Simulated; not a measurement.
# InW: one candidate structure, part 2 of 2

Where does InW go from the start given, zinc blende type (F-43m, No. 216)?

DFT PBE, scalar-relativistic, plane waves, PAW. Earlier steps stand in the parts before.

### Step 4. The relaxation

input.yaml reads:

```yaml
crystal:
  lattice:
    - [0.0, 3.0955790093, 3.0955790093]
    - [3.0955790093, 0.0, 3.0955790093]
    - [3.0955790093, 3.0955790093, 0.0]
  atoms:
    - { symbol: In, position: [0.0, 0.0, 0.0] }
    - { symbol: W, position: [0.25, 0.25, 0.25] }
basis:
  ecutwfc: 420
kpoints:
  mp_grid: { grid: [16, 16, 16] }
hamiltonian:
  xc: pbe
scf:
  occupations: { method: gaussian, width: 0.1 }
output:
  forces: true
  stress: true
  eigenvalues: true
relax:
  adjacent_minimum: "off"
  f_tol: 0.01
  max_steps: 80
  cell: { stress_tol: 0.05 }
```

Command:

```console
$ dft run input.yaml --threads 1 --pin off --max-ram 2560MiB --backend cpu --events-out ev --progress --plain --runs-dir out
```

The log of the run, cut to the lines that bear on the results:

```text
Warning: RAYON_NUM_THREADS=1 ignored (pool sized by the plan → 1); use --threads N
[...]
Pseudopotentials: kind: paw
Pseudopotential: In, paw, valence charge 13, recommended cutoff 420 eV (normal), In.paw
Pseudopotential: W, paw, valence charge 14, recommended cutoff 420 eV (normal), W.paw
Functional definition: PBE
[...]
Crystal: 2 atoms, lattice volume = 59.327 Å³
Basis set: ecut = 420 eV, 1211 PW (Γ), exchange–correlation on 60×60×60 points (8 copies of the dense FFT grid, shifted against one another)
Bands: 18, of which v1, the nominal top of the filled ones, is band 14 counted from 1 (13 counted from 0)
Symmetry: 24 space group operations
Space group: F-43m (ITA 216), of the structure as read, at distance tolerance 3.9e-5 Å
k-points: 145 of 4096 (time reversal used)
[...]
       -0.001402      -0.000000      -0.000000
       -0.000000      -0.001402      -0.000000
       -0.000000      -0.000000      -0.001402
  P = ⅓ Tr σ = -0.0014 GPa (-0.014 kbar)
--- Band table (eV; the first three rows and the last of 145) ---
  k-point 0: bands = ["-65.2935", "-29.5313", "-29.5313", "-29.5313", "-4.9747", "-4.9747", "-4.9747", "-4.9140", "-4.9140", "1.3952", "7.3805", "7.3805", "7.3805", "8.9746", "8.9746", "14.8794", "16.4667", "16.4667"]
[...]
--- Relaxed structure (3 steps of the walk, 3 accepted, 1 SCFs on fresh bases) ---
  F+E_penalty+E_count = -15977.18634463 eV   max|allowed force component| = 1.989e-16 eV/Å   (the final SCF, on the basis selected at the relaxed cell)
  cell:  # Å, volume = 59.5654 Å³
    - [1.0445512667435958e-33, 3.0997121753985395, 3.0997121753985395]
    - [3.0997121753985395, 3.4903298425334776e-33, 3.0997121753985395]
    - [3.0997121753985395, 3.0997121753985395, 1.0598373828422825e-32]
  atoms:
    - { symbol: In, position: [-1.4970604577557619e-33, 1.157467522749693e-33, 1.4970604577557619e-33] }
    - { symbol: W, position: [0.25, 0.25, 0.25] }
```

It took 2.3 min on 1 thread of Intel Xeon Platinum 8259CL at 2.50GHz (Skylake/Cascade Lake), shared host; peak memory 0.54 GiB.

Relaxation path:

```csv
step,E - E(step 1) (eV/cell),largest force component (eV/Å),pressure (GPa),volume (Å³)
1,0.0000,0.0000,0.24,59.33
2,0.0000,0.0000,-0.18,59.75
3,-0.0001,0.0000,0.00,59.57
4,-0.0002,0.0000,0.00,59.57
```

Step 1 is the start. Step 4 repeats the geometry before it on a plane-wave basis chosen anew for that cell, so its energy need not be comparable with the rows above.

Lengths and angles in the start's conventional setting:

|  | before | after | change |
| --- | --- | --- | --- |
| a (Å) | 6.191 | 6.199 | +0.1 % |
| b (Å) | 6.191 | 6.199 | +0.1 % |
| c (Å) | 6.191 | 6.199 | +0.1 % |
| volume (Å³/atom) | 29.66 | 29.78 | +0.4 % |
| shortest distance (Å) | 2.681 | 2.684 | +0.1 % |
| space group (0.01 Å) | F-43m | F-43m | same |

Forces and stress were held to the start's 24 operations: a distortion of lower symmetry was not tested.

### Step 5. Results

What follows sums up all 2 parts. Changes of volume or cell count from the first structure of part 1.

Formation energies count from the elements, computed with the same settings in runs not shown here.

```
                          quantity                                                                      value
               cell (conventional)  a = 6.199 Å, b = 6.199 Å, c = 6.199 Å, α = 90.00°, β = 90.00°, γ = 90.00°
                       space group                                                            F-43m (No. 216)
                            volume                                                              29.78 Å³/atom
                   gap on the mesh                                                               none (metal)
formation energy from the elements                                                             +2.748 eV/atom
```

In words: The space group stayed F-43m, and from the first guess the volume went from 22.47 to 29.78 Å³/atom. The formation energy of +2.75 eV/atom is positive, so the elements lie lower than this structure; another structure of the compound can lie lower. The runs treat W without spin-orbit coupling.
